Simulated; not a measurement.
# YTi2Ga4: a trial structure relaxed, part 3 of 3

Aim: relax YTi2Ga4 from this start, K4ZnP2 type (R-3m, No. 166), and see where it ends.

DFT PBEsol, scalar-relativistic, plane waves, PAW.

### Step 4. The relaxation

Input file input.yaml:

```yaml
crystal:
  lattice:
    - [2.0662030791, 1.1929229039, 8.6328875426]
    - [-2.0662030791, 1.1929229039, 8.6328875426]
    - [0.0, -2.3858458078, 8.6328875426]
  atoms:
    - { symbol: "Y", position: [0.0, 0.0, 0.0] }
    - { symbol: Ti, position: [0.1349413277, 0.1349413277, 0.1349413277] }
    - { symbol: Ti, position: [0.8650586723, 0.8650586723, 0.8650586723] }
    - { symbol: Ga, position: [0.4010772497, 0.4010772497, 0.4010772497] }
    - { symbol: Ga, position: [0.5989227503, 0.5989227503, 0.5989227503] }
    - { symbol: Ga, position: [0.2429136753, 0.2429136753, 0.2429136753] }
    - { symbol: Ga, position: [0.7570863247, 0.7570863247, 0.7570863247] }
basis:
  ecutwfc: 420
kpoints:
  mp_grid: { grid: [12, 12, 12] }
hamiltonian:
  xc: pbesol
scf:
  occupations: { method: gaussian, width: 0.1 }
output:
  forces: true
  stress: true
  eigenvalues: true
relax:
  adjacent_minimum: "off"
  f_tol: 0.01
  max_steps: 80
  cell: { stress_tol: 0.05 }
```

Launch:

```
> dft run input.yaml --threads 1 --pin off --max-ram 2560MiB --backend cpu --events-out ev --progress --plain --runs-dir out
```

The program printed:

```text
Warning: RAYON_NUM_THREADS=1 ignored (pool sized by the plan → 1); use --threads N
basis.fft_grid_basis auto: the FFT boxes are laid along the combinations [[1, 0, -1], [0, 1, -1], [0, 0, 1]] of the cell's own vectors, 4.132, 4.132 and 8.957 Å long. The dense box has 30×30×60 points. Along the cell's own vectors, as sized, it would have 60×60×60, 4.00 times as many. Of the 12 symmetry operations that the crystal satisfies within crystal.symmetry.tolerance (time reversal apart; of a slab, those that keep its plane) the dense box along the cell's own vectors carries 12, and the one as laid loses 8 of those. basis.fft_grid_basis: typed keeps the cell's own vectors: state it where this run's energies or levels are differenced outside the engine with another run's, or held beside a run that keeps those vectors.
[... 8 set-up lines as earlier in the session ...]
Crystal: 7 atoms, lattice volume = 127.671 Å³
Basis set: ecut = 420 eV, 2471 PW (Γ), FFT grids on a1−a3, a2−a3, a3, exchange–correlation on 60×60×120 points (8 copies of the dense FFT grid, shifted against one another)
Bands: 53, of which v1, the nominal top of the filled ones, is band 44 counted from 1 (43 counted from 0)
[... 1 set-up line as earlier in the session ...]
Space group: R-3m (ITA 166), of the structure as read, at distance tolerance 5.0e-5 Å
k-points: 189 of 1728
[... 13 set-up lines as earlier in the session ...]
SCF iter   1: F=—  HF=-23718.023243 eV  |F-HF|=—  |Δ(HF+E_count)|=         —  Δρ=6.21e-3  dr2=1.94e-1  ethr=1.77e-3  ⟨swp⟩=6.1  Hψ=40973  notcnv=0
preconditioner: auto → Kerker (q_TF=auto, 2.559 Å⁻¹)  [metal: Δε(μ)=0.015 eV  Ē_g=13.304 eV  σ=0.100 eV  W_gap=0.09  n_scr=36 (ndim 8)  ℏωp=27.3 eV  f_vac=0.000  D(μ)=6.06/eV (n_scr^D=44)]
SCF iter   2: F=—  HF=-23718.011809 eV  |F-HF|=—  |Δ(HF+E_count)|=   1.14e-2  Δρ=2.97e-3  dr2=6.10e-2  ethr=2.23e-4  ⟨swp⟩=1.0  Hψ=11532  notcnv=0  defer=1
SCF iter   3: F=—  HF=-23718.008606 eV  |F-HF|=—  |Δ(HF+E_count)|=   3.20e-3  Δρ=1.28e-3  dr2=2.97e-3  ethr=7.01e-5  ⟨swp⟩=2.0  Hψ=10080  notcnv=0  defer=1
SCF iter   4: F=—  HF=-23718.007402 eV  |F-HF|=—  |Δ(HF+E_count)|=   1.20e-3  Δρ=5.47e-4  dr2=6.68e-4  ethr=3.41e-6  ⟨swp⟩=2.0  Hψ=15078  notcnv=0  defer=1
SCF iter   5: F=—  HF=-23718.007257 eV  |F-HF|=—  |Δ(HF+E_count)|=   1.45e-4  Δρ=1.13e-4  dr2=5.48e-5  ethr=7.68e-7  ⟨swp⟩=2.8  Hψ=16875  notcnv=0  defer=1
SCF iter   6: F=—  HF=-23718.007252 eV  |F-HF|=—  |Δ(HF+E_count)|=   4.93e-6  Δρ=4.28e-5  dr2=3.73e-6  ethr=6.30e-8  ⟨swp⟩=2.0  Hψ=11443  notcnv=0  defer=22
SCF iter   7: F=—  HF=-23718.007252 eV  |F-HF|=—  |Δ(HF+E_count)|=   2.07e-7  Δρ=2.98e-5  dr2=9.32e-7  ethr=4.28e-9  ⟨swp⟩=2.0  Hψ=15563  notcnv=0  defer=24
SCF iter   8: F=—  HF=-23718.007251 eV  |F-HF|=—  |Δ(HF+E_count)|=   8.67e-7  Δρ=8.14e-6  dr2=1.99e-7  ethr=1.07e-9  ⟨swp⟩=2.0  Hψ=15323  notcnv=0  defer=27
SCF iter   9: F=-23718.007251 eV  HF=-23718.007251 eV  |F-HF|=1.07e-8  |Δ(HF+E_count)|=   3.87e-8  Δρ=2.99e-6  dr2=1.85e-8  ethr=1.15e-10  ⟨swp⟩=9.1  Hψ=38897  notcnv=0
SCF 1 converged in 9 iterations: F = -23718.007251 eV  dr2 = 1.85e-8
relax step   1: F+E_penalty+E_count = -23718.00725133 eV  Δ(F+E_penalty+E_count) = +0.000e0 eV  max|allowed force component| = 3.829e-2 eV/Å  Δτ_max = 0.0000 Å  P = +0.001 GPa  Ω = 127.671 Å³  (9 SCF iters, dr2 threshold 1.00e-7 eV, accepted)
Crystal: 7 atoms, lattice volume = 127.576 Å³
[... 2 set-up lines as earlier in the session ...]
iter 1 solved again at ethr=1.21e-5 eV; its pass at ethr=3.10e-3 eV (dr2=1.06e-2 eV) is discarded
SCF iter   1: F=—  HF=-23718.008152 eV  |F-HF|=—  |Δ(HF+E_count)|=         —  Δρ=1.35e-3  dr2=1.06e-2  ethr=1.21e-5  ⟨swp⟩=1.0  Hψ=34019  notcnv=0
preconditioner: auto → Kerker (q_TF=auto, 2.560 Å⁻¹)  [metal: Δε(μ)=0.003 eV  Ē_g=13.307 eV  σ=0.100 eV  W_gap=0.02  n_scr=36 (ndim 8)  ℏωp=27.3 eV  f_vac=0.000  D(μ)=6.33/eV (n_scr^D=44)]
SCF iter   2: F=—  HF=-23718.007648 eV  |F-HF|=—  |Δ(HF+E_count)|=   5.04e-4  Δρ=6.65e-4  dr2=3.26e-3  ethr=1.21e-5  ⟨swp⟩=1.0  Hψ=10017  notcnv=0
SCF iter   3: F=—  HF=-23718.007392 eV  |F-HF|=—  |Δ(HF+E_count)|=   2.56e-4  Δρ=1.12e-4  dr2=4.80e-5  ethr=3.75e-6  ⟨swp⟩=1.7  Hψ=10217  notcnv=0
SCF iter   4: F=—  HF=-23718.007377 eV  |F-HF|=—  |Δ(HF+E_count)|=   1.44e-5  Δρ=6.70e-5  dr2=5.18e-6  ethr=5.51e-8  ⟨swp⟩=2.0  Hψ=15995  notcnv=0
SCF iter   5: F=—  HF=-23718.007374 eV  |F-HF|=—  |Δ(HF+E_count)|=   3.29e-6  Δρ=2.49e-5  dr2=1.33e-6  ethr=5.95e-9  ⟨swp⟩=2.0  Hψ=15917  notcnv=0
SCF iter   6: F=—  HF=-23718.007374 eV  |F-HF|=—  |Δ(HF+E_count)|=   4.79e-7  Δρ=8.86e-6  dr2=2.84e-7  ethr=1.53e-9  ⟨swp⟩=2.0  Hψ=15867  notcnv=0
SCF iter   7: F=-23718.007373 eV  HF=-23718.007373 eV  |F-HF|=8.26e-9  |Δ(HF+E_count)|=   6.60e-8  Δρ=2.66e-6  dr2=1.66e-8  ethr=1.05e-10  ⟨swp⟩=4.9  Hψ=32757  notcnv=0
SCF 2 converged in 7 iterations: F = -23718.007373 eV  dr2 = 1.66e-8
relax step   2: F+E_penalty+E_count = -23718.00737349 eV  Δ(F+E_penalty+E_count) = -1.222e-4 eV  max|allowed force component| = 5.591e-2 eV/Å  Δτ_max = 0.0086 Å  P = +0.005 GPa  Ω = 127.576 Å³  energy of the carried Pulay correction = +1.702e-5 eV  (7 SCF iters, dr2 threshold 9.17e-8 eV, accepted)
Crystal: 7 atoms, lattice volume = 127.583 Å³
iter 1 solved again at ethr=3.10e-6 eV; its pass at ethr=3.10e-3 eV (dr2=2.70e-3 eV) is discarded
SCF iter   1: F=—  HF=-23718.007889 eV  |F-HF|=—  |Δ(HF+E_count)|=         —  Δρ=6.76e-4  dr2=2.70e-3  ethr=3.10e-6  ⟨swp⟩=1.0  Hψ=33281  notcnv=0
preconditioner: auto → Kerker (q_TF=auto, 2.560 Å⁻¹)  [metal: Δε(μ)=0.003 eV  Ē_g=13.295 eV  σ=0.100 eV  W_gap=0.02  n_scr=36 (ndim 8)  ℏωp=27.3 eV  f_vac=0.000  D(μ)=6.63/eV (n_scr^D=56)]
SCF iter   2: F=—  HF=-23718.007771 eV  |F-HF|=—  |Δ(HF+E_count)|=   1.19e-4  Δρ=3.23e-4  dr2=8.11e-4  ethr=3.10e-6  ⟨swp⟩=1.0  Hψ=10017  notcnv=0
SCF iter   3: F=—  HF=-23718.007717 eV  |F-HF|=—  |Δ(HF+E_count)|=   5.33e-5  Δρ=5.13e-5  dr2=1.25e-5  ethr=9.32e-7  ⟨swp⟩=1.4  Hψ=10112  notcnv=0
SCF iter   4: F=—  HF=-23718.007705 eV  |F-HF|=—  |Δ(HF+E_count)|=   1.20e-5  Δρ=3.22e-5  dr2=1.11e-6  ethr=1.44e-8  ⟨swp⟩=2.0  Hψ=15942  notcnv=0
SCF iter   5: F=—  HF=-23718.007705 eV  |F-HF|=—  |Δ(HF+E_count)|=   7.43e-7  Δρ=1.12e-5  dr2=2.63e-7  ethr=1.28e-9  ⟨swp⟩=2.0  Hψ=15948  notcnv=0
SCF iter   6: F=-23718.007704 eV  HF=-23718.007705 eV  |F-HF|=4.14e-8  |Δ(HF+E_count)|=   8.01e-8  Δρ=3.65e-6  dr2=5.94e-8  ethr=2.25e-10  ⟨swp⟩=4.9  Hψ=35548  notcnv=0
SCF 3 converged in 6 iterations: F = -23718.007704 eV  dr2 = 5.94e-8
relax step   3: F+E_penalty+E_count = -23718.00770448 eV  Δ(F+E_penalty+E_count) = -3.310e-4 eV  max|allowed force component| = 1.286e-2 eV/Å  Δτ_max = 0.0040 Å  P = +0.006 GPa  Ω = 127.583 Å³  energy of the carried Pulay correction = +1.589e-5 eV  (6 SCF iters, dr2 threshold 1.95e-7 eV, accepted)
[... 10 lines left out ...]
relax step   4: F+E_penalty+E_count = -23718.00786099 eV  Δ(F+E_penalty+E_count) = -1.565e-4 eV  max|allowed force component| = 1.221e-2 eV/Å  Δτ_max = 0.0032 Å  P = +0.006 GPa  Ω = 127.546 Å³  energy of the carried Pulay correction = +2.250e-5 eV  (6 SCF iters, dr2 threshold 1.03e-8 eV, accepted)
[... 11 lines left out ...]
relax step   5: F+E_penalty+E_count = -23718.00814806 eV  Δ(F+E_penalty+E_count) = -2.871e-4 eV  max|allowed force component| = 1.763e-3 eV/Å  Δτ_max = 0.0101 Å  P = +0.045 GPa  Ω = 127.334 Å³  energy of the carried Pulay correction = +6.063e-5 eV  (7 SCF iters, dr2 threshold 9.31e-9 eV, accepted)
[... 11 lines left out ...]
relax step   6: F+E_penalty+E_count = -23718.00816842 eV  Δ(F+E_penalty+E_count) = -2.035e-5 eV  max|allowed force component| = 7.125e-4 eV/Å  Δτ_max = 0.0017 Å  P = +0.003 GPa  Ω = 127.362 Å³  energy of the carried Pulay correction = +5.553e-5 eV  (6 SCF iters, dr2 threshold 1.00e-8 eV, accepted)
Initial wavefunctions: pseudopotential atomic-orbital guess (no wavefunctions were taken with the density)
iter 1 solved again at ethr=4.59e-8 eV; its pass at ethr=3.10e-3 eV (dr2=4.00e-5 eV) is discarded
SCF iter   1: F=—  HF=-23718.008116 eV  |F-HF|=—  |Δ(HF+E_count)|=         —  Δρ=7.49e-5  dr2=1.53e-7  ethr=4.59e-8  ⟨swp⟩=3.1  Hψ=63535  notcnv=0
preconditioner: auto → Kerker (q_TF=auto, 2.560 Å⁻¹)  [metal: Δε(μ)=0.002 eV  Ē_g=13.305 eV  σ=0.100 eV  W_gap=0.01  n_scr=36 (ndim 8)  ℏωp=27.3 eV  f_vac=0.000  D(μ)=6.83/eV (n_scr^D=56)]
SCF iter   2: F=—  HF=-23718.008114 eV  |F-HF|=—  |Δ(HF+E_count)|=   1.88e-6  Δρ=3.81e-5  dr2=4.30e-8  ethr=1.76e-10  ⟨swp⟩=2.5  Hψ=18517  notcnv=0
SCF iter   3: F=—  HF=-23718.008114 eV  |F-HF|=—  |Δ(HF+E_count)|=   4.66e-8  Δρ=3.33e-6  dr2=1.81e-9  ethr=4.94e-11  ⟨swp⟩=2.0  Hψ=13797  notcnv=0
SCF iter   4: F=—  HF=-23718.008114 eV  |F-HF|=—  |Δ(HF+E_count)|=   3.43e-9  Δρ=3.46e-7  dr2=1.14e-10  ethr=2.08e-12  ⟨swp⟩=2.0  Hψ=15905  notcnv=0
iter 5 did not close the SCF: its close was put off for the readings that it lacked (scf_convergence_deferred on its scf_iter line)
SCF iter   5: F=-23718.008114 eV  HF=-23718.008114 eV  |F-HF|=7.28e-12  |Δ(HF+E_count)|=    0.00e0  Δρ=9.63e-8  dr2=1.65e-11  ethr=1.00e-12  ⟨swp⟩=1.0  Hψ=10017  notcnv=0
iter 6 did not close the SCF: its close was put off for the readings that it lacked (scf_convergence_deferred on its scf_iter line)
SCF iter   6: F=-23718.008114 eV  HF=-23718.008114 eV  |F-HF|=3.64e-12  |Δ(HF+E_count)|=  3.64e-12  Δρ=3.69e-8  dr2=2.76e-12  ethr=1.00e-12  ⟨swp⟩=1.0  Hψ=10017  notcnv=0
iter 7 did not close the SCF: its close was put off for the readings that it lacked (scf_convergence_deferred on its scf_iter line)
SCF iter   7: F=-23718.008114 eV  HF=-23718.008114 eV  |F-HF|=0.00e0  |Δ(HF+E_count)|=    0.00e0  Δρ=2.37e-8  dr2=5.93e-13  ethr=1.00e-12  ⟨swp⟩=1.0  Hψ=10017  notcnv=0
iter 8 did not close the SCF: its close was put off for the readings that it lacked (scf_convergence_deferred on its scf_iter line)
SCF iter   8: F=-23718.008114 eV  HF=-23718.008114 eV  |F-HF|=3.64e-12  |Δ(HF+E_count)|=  3.64e-12  Δρ=8.83e-9  dr2=9.25e-14  ethr=1.00e-12  ⟨swp⟩=1.0  Hψ=10017  notcnv=0
SCF iter   9: F=-23718.008114 eV  HF=-23718.008114 eV  |F-HF|=7.28e-12  |Δ(HF+E_count)|=    0.00e0  Δρ=2.82e-9  dr2=8.56e-15  ethr=1.00e-12  ⟨swp⟩=2.0  Hψ=23384  notcnv=0
SCF 7 converged in 9 iterations: F = -23718.008114 eV  dr2 = 8.56e-15
relax step   7: F+E_penalty+E_count = -23718.00811383 eV  Δ(F+E_penalty+E_count) = +5.459e-5 eV  max|allowed force component| = 6.977e-4 eV/Å  Δτ_max = 0.0000 Å  P = +0.003 GPa  Ω = 127.362 Å³  stress off target by 4.13e-3 GPa  SCF on the basis re-selected at this cell (its energy is not comparable with the rows above)  (9 SCF iters)
basis re-selected at this cell: Δ(F+E_penalty+E_count) = +5.459e-5 eV, ΔP = +0.000 GPa vs the last step (what re-selecting the basis moved, of the pressure what is left beyond the Pulay correction that the steps carried, after the strain that the cell walked since its last selection, with what the two solves' SCF thresholds leave and, on support functions, any second-order correction that the steps lacked; it is no measure of the basis error at this ecutwfc). This SCF's stress stands 4.13e-3 GPa from its target on what of the cell is left free (relax.cell.stress_tol is 5.00e-2 GPa) and its largest allowed force component is 6.98e-4 eV/Å (relax.f_tol is 1.00e-2 eV/Å): within both
SCF converged after 9 iterations
Free energy (F): -23718.008114 eV
Harris-Foulkes:  -23718.008114 eV  (|F-HF|=7.28e-12)
Internal energy: -23717.973946 eV  (E = F + TS)
E sigma→0 (E₀):  -23717.991030 eV
Entropy (-TS):   -0.034168 eV (-4.881 meV/atom)
Fermi energy:    11.818401 eV
--- Per-component energies (eV) ---
  E_band       = -481.937365
  E_kinetic    = 1320.139473
  E_local      = -9789.442370  (includes V_loc(G=0)·N_el)
  E_nonlocal   = 1766.429031
  E_hartree    = 4462.589365
  E_xc         = -645.460210
  E_vxc        = -681.666913  (∫ρ·V_xc dr)
  E_paw        = -12606.139220  (= ΣΔE_a)
  E_vpaw       = -2022.575072  (= ΣTr[D̂ρ^β])
  E_aug_tail   = -0.000245  (compensation charges beyond the density's cutoff)
  E_ewald      = -8229.969224
  E_core_change = 3.879453  (= ΣΔE_core)
  E_smearing   = -0.034168  (= −TS)
  E_closure    = 0.000000  (closes the sum)
  Σ components = -23718.008114   (vs F -23718.008114, Δ=0.00e0)
--- Forces (eV/Å), atoms counted from 1 ---
  atom   1  Y      0.00000000     0.00000000    -0.00000000
  atom   2  Ti     0.00000000     0.00000000    -0.00030235
  atom   3  Ti    -0.00000000    -0.00000000     0.00030235
  atom   4  Ga    -0.00000000    -0.00000000     0.00069774
  atom   5  Ga     0.00000000     0.00000000    -0.00069774
  atom   6  Ga    -0.00000000    -0.00000000    -0.00006172
  atom   7  Ga     0.00000000     0.00000000     0.00006172
  max |Σ_I F_I| component: 9.25e-18 eV/Å
--- Stress (GPa, compression-positive) ---
        0.004128       0.000000       0.000000
        0.000000       0.004128      -0.000000
        0.000000      -0.000000       0.000582
  P = ⅓ Tr σ = 0.0029 GPa (0.029 kbar)
--- Band table (eV; the first three rows and the last of 189) ---
  k-point 0: bands = ["-44.8633", "-44.7991", "-30.3576", "-21.3159", "-21.3159", "-21.2352", "-21.1689", "-21.1689", "-21.1067", "-10.4847", "-10.3805", "-10.3805", "-3.1495", "-3.1495", "-3.1469", "-3.1469", "-3.0869", "-3.0869", "-3.0777", "-3.0777", "-3.0437", "-3.0409", "-2.7998", "-2.7998", "-2.7971", "-2.7895", "-2.7895", "-2.7893", "-2.7242", "-2.7242", "-2.7196", "-2.7196", "1.5762", "2.4822", "6.5953", "9.0858", "10.3003", "10.3003", "10.3256", "10.3256", "11.1823", "11.8940", "11.8940", "12.5274", "12.5274", "12.6575", "12.6575", "13.1979", "13.3231", "13.7883", "14.2548", "14.2548", "14.3356"]
  k-point 1: bands = ["-44.8622", "-44.8001", "-30.3571", "-21.3183", "-21.3176", "-21.2417", "-21.1676", "-21.1628", "-21.1054", "-10.4829", "-10.3895", "-10.3826", "-3.1653", "-3.1637", "-3.1615", "-3.1609", "-3.0723", "-3.0701", "-3.0672", "-3.0625", "-3.0458", "-3.0436", "-2.8064", "-2.8048", "-2.8046", "-2.7920", "-2.7869", "-2.7831", "-2.7176", "-2.7165", "-2.7124", "-2.7119", "1.6616", "2.5420", "6.6958", "9.0056", "9.8983", "10.1171", "10.1212", "10.4772", "11.2326", "11.6228", "11.6730", "12.1404", "12.4957", "12.5081", "12.8421", "13.5047", "13.6805", "13.7952", "14.1022", "14.1748", "14.4091"]
  k-point 2: bands = ["-44.8593", "-44.8027", "-30.3558", "-21.3245", "-21.3220", "-21.2561", "-21.1644", "-21.1497", "-21.1023", "-10.4780", "-10.4137", "-10.3883", "-3.1915", "-3.1880", "-3.1862", "-3.1852", "-3.0719", "-3.0684", "-3.0432", "-3.0368", "-3.0322", "-3.0272", "-2.8258", "-2.8228", "-2.8095", "-2.7970", "-2.7725", "-2.7640", "-2.7015", "-2.7015", "-2.6977", "-2.6977", "1.9157", "2.7212", "6.9824", "8.5142", "9.0848", "9.7707", "9.9382", "10.4753", "11.3130", "11.3662", "11.4405", "11.6345", "12.2404", "12.5265", "13.0829", "13.3287", "13.5357", "13.9570", "14.1176", "14.6819", "14.9800"]
  k-point 188: bands = ["-44.8633", "-44.7991", "-30.3576", "-21.3159", "-21.3159", "-21.2354", "-21.1688", "-21.1688", "-21.1065", "-10.4849", "-10.3805", "-10.3805", "-3.1502", "-3.1502", "-3.1462", "-3.1462", "-3.0855", "-3.0855", "-3.0791", "-3.0791", "-3.0524", "-3.0323", "-2.8018", "-2.8018", "-2.7968", "-2.7896", "-2.7872", "-2.7872", "-2.7249", "-2.7249", "-2.7192", "-2.7192", "1.8881", "2.0544", "7.5255", "8.0373", "10.1180", "10.1180", "10.5879", "10.5879", "10.8665", "11.7649", "11.7649", "12.2368", "12.2368", "12.7966", "13.0443", "13.0443", "13.9480", "14.1795", "14.4342", "14.4342", "14.5851"]
--- Relaxed structure (6 steps of the walk, 6 accepted, 1 SCFs on fresh bases) ---
  F+E_penalty+E_count = -23718.00811383 eV   max|allowed force component| = 6.977e-4 eV/Å   (the final SCF, on the basis selected at the relaxed cell)
  cell:  # Å, volume = 127.3620 Å³
    - [2.071346320617409, 1.1958923557934034, 8.569268968564364]
    - [-2.071346320617409, 1.1958923557934034, 8.569268968564364]
    - [1.5048924662550792e-34, -2.3917847115868067, 8.569268968564364]
  atoms:
    - { symbol: Y, position: [-2.272576395520949e-20, -2.2725763955209462e-20, -2.272576395520949e-20] }
    - { symbol: Ti, position: [0.1348178066567451, 0.1348178066567451, 0.1348178066567451] }
    - { symbol: Ti, position: [0.8651821933432549, 0.8651821933432549, 0.8651821933432549] }
    - { symbol: Ga, position: [0.4016142729191777, 0.4016142729191777, 0.4016142729191777] }
    - { symbol: Ga, position: [0.5983857270808223, 0.5983857270808223, 0.5983857270808223] }
    - { symbol: Ga, position: [0.2436055272049487, 0.2436055272049487, 0.2436055272049487] }
    - { symbol: Ga, position: [0.7563944727950515, 0.7563944727950515, 0.7563944727950515] }
```

Run time: 9.6 min. Hardware: 1 thread of Intel Xeon Platinum 8259CL at 2.50GHz (Skylake/Cascade Lake), shared host; peak memory 1.1 GiB.

Step by step:

```csv
step,energy from step 1 (eV/cell),largest force component (eV/Å),pressure (GPa),volume (Å³)
1,0.0000,0.0383,0.00,127.67
2,-0.0001,0.0559,0.01,127.58
3,-0.0005,0.0129,0.01,127.58
4,-0.0006,0.0122,0.01,127.55
5,-0.0009,0.0018,0.04,127.33
6,-0.0009,0.0007,0.00,127.36
7,-0.0009,0.0007,0.00,127.36
```

Step 1 is the start. Step 7 repeats the geometry before it on a plane-wave basis chosen anew for that cell, so its energy need not be comparable with the rows above.

Lengths and angles in the start's conventional setting:

|  | before | after | change |
| --- | --- | --- | --- |
| a (Å) | 4.132 | 4.143 | +0.2 % |
| b (Å) | 4.132 | 4.143 | +0.2 % |
| c (Å) | 25.899 | 25.708 | -0.7 % |
| volume (Å³/atom) | 18.24 | 18.19 | -0.2 % |
| shortest distance (Å) | 2.457 | 2.455 | -0.1 % |
| space group (0.01 Å) | R-3m | R-3m | same |

Forces and stress were held to the start's 12 operations: a distortion of lower symmetry was not tested.

### Step 5. Variant: mp_grid.grid [10, 10, 10], eigensolver.kind davidson

Input file input.yaml:

```yaml
crystal:
  lattice:
    - [2.0713463206, 1.1958923558, 8.5692689686]
    - [-2.0713463206, 1.1958923558, 8.5692689686]
    - [0.0, -2.3917847116, 8.5692689686]
  atoms:
    - { symbol: "Y", position: [0.0, 0.0, 0.0] }
    - { symbol: Ti, position: [0.1348178067, 0.1348178067, 0.1348178067] }
    - { symbol: Ti, position: [0.8651821933, 0.8651821933, 0.8651821933] }
    - { symbol: Ga, position: [0.4016142729, 0.4016142729, 0.4016142729] }
    - { symbol: Ga, position: [0.5983857271, 0.5983857271, 0.5983857271] }
    - { symbol: Ga, position: [0.2436055272, 0.2436055272, 0.2436055272] }
    - { symbol: Ga, position: [0.7563944728, 0.7563944728, 0.7563944728] }
basis:
  ecutwfc: 420
kpoints:
  mp_grid: { grid: [10, 10, 10] }
hamiltonian:
  xc: pbesol
scf:
  occupations: { method: gaussian, width: 0.1 }
  eigensolver: { kind: davidson }
output:
  forces: true
  eigenvalues: true
  stress: true
```

Launch:

```
> dft run input.yaml --threads 1 --pin off --max-ram 2560MiB --backend cpu --events-out ev --progress --plain --runs-dir out
```

The program printed, cut to the lines that bear on the results:

```text
Warning: RAYON_NUM_THREADS=1 ignored (pool sized by the plan → 1); use --threads N
[...]
[... 5 set-up lines as earlier in the session ...]
[...]
Crystal: 7 atoms, lattice volume = 127.362 Å³
[...]
  atom   4  Ga     0.00000000    -0.00000000     0.00491069
  atom   5  Ga     0.00000000     0.00000000    -0.00491069
  atom   6  Ga     0.00000000    -0.00000000    -0.00763149
  atom   7  Ga     0.00000000     0.00000000     0.00763149
[...]
--- Stress (GPa, compression-positive) ---
       -0.005985       0.000000       0.000000
        0.000000      -0.005985      -0.000000
        0.000000       0.000000       0.027061
  P = ⅓ Tr σ = 0.0050 GPa (0.050 kbar)
--- Band table (eV; the first three rows and the last of 116) ---
[...]
```

It took 83 s on 1 thread of Intel Xeon Platinum 8259CL at 2.50GHz (Skylake/Cascade Lake), shared host; peak memory 0.77 GiB.

```csv
run,ending,energy change,pressure (GPa),gap (eV),force (eV/Å),cycles,time
step 4,converged,0,0.0,0.00,0.00,-,9.6 min
variant,converged,-0.2 meV/atom,0.0,0.00,0.01,10,83 s
```

Changing the k-point mesh and solver hardly moves the energy: -0.2 meV/atom.

### Step 6. Results

What follows sums up all 3 parts. Changes of volume or cell count from the first structure of part 1.

Formation energies count from the elements, computed with the same settings in runs not shown here.

```
                          quantity                                                                        value
               cell (conventional)  a = 4.143 Å, b = 4.143 Å, c = 25.708 Å, α = 90.00°, β = 90.00°, γ = 120.00°
                       space group                                                               R-3m (No. 166)
                            volume                                                                18.19 Å³/atom
                   gap on the mesh                                                                 none (metal)
formation energy from the elements                                                               -0.331 eV/atom
```

**Reading.** The space group stayed R-3m, and from the first guess the volume went from 19.90 to 18.19 Å³/atom. With -0.33 eV/atom it lies under the elements, which doesn't yet make it stable against other compounds of them.
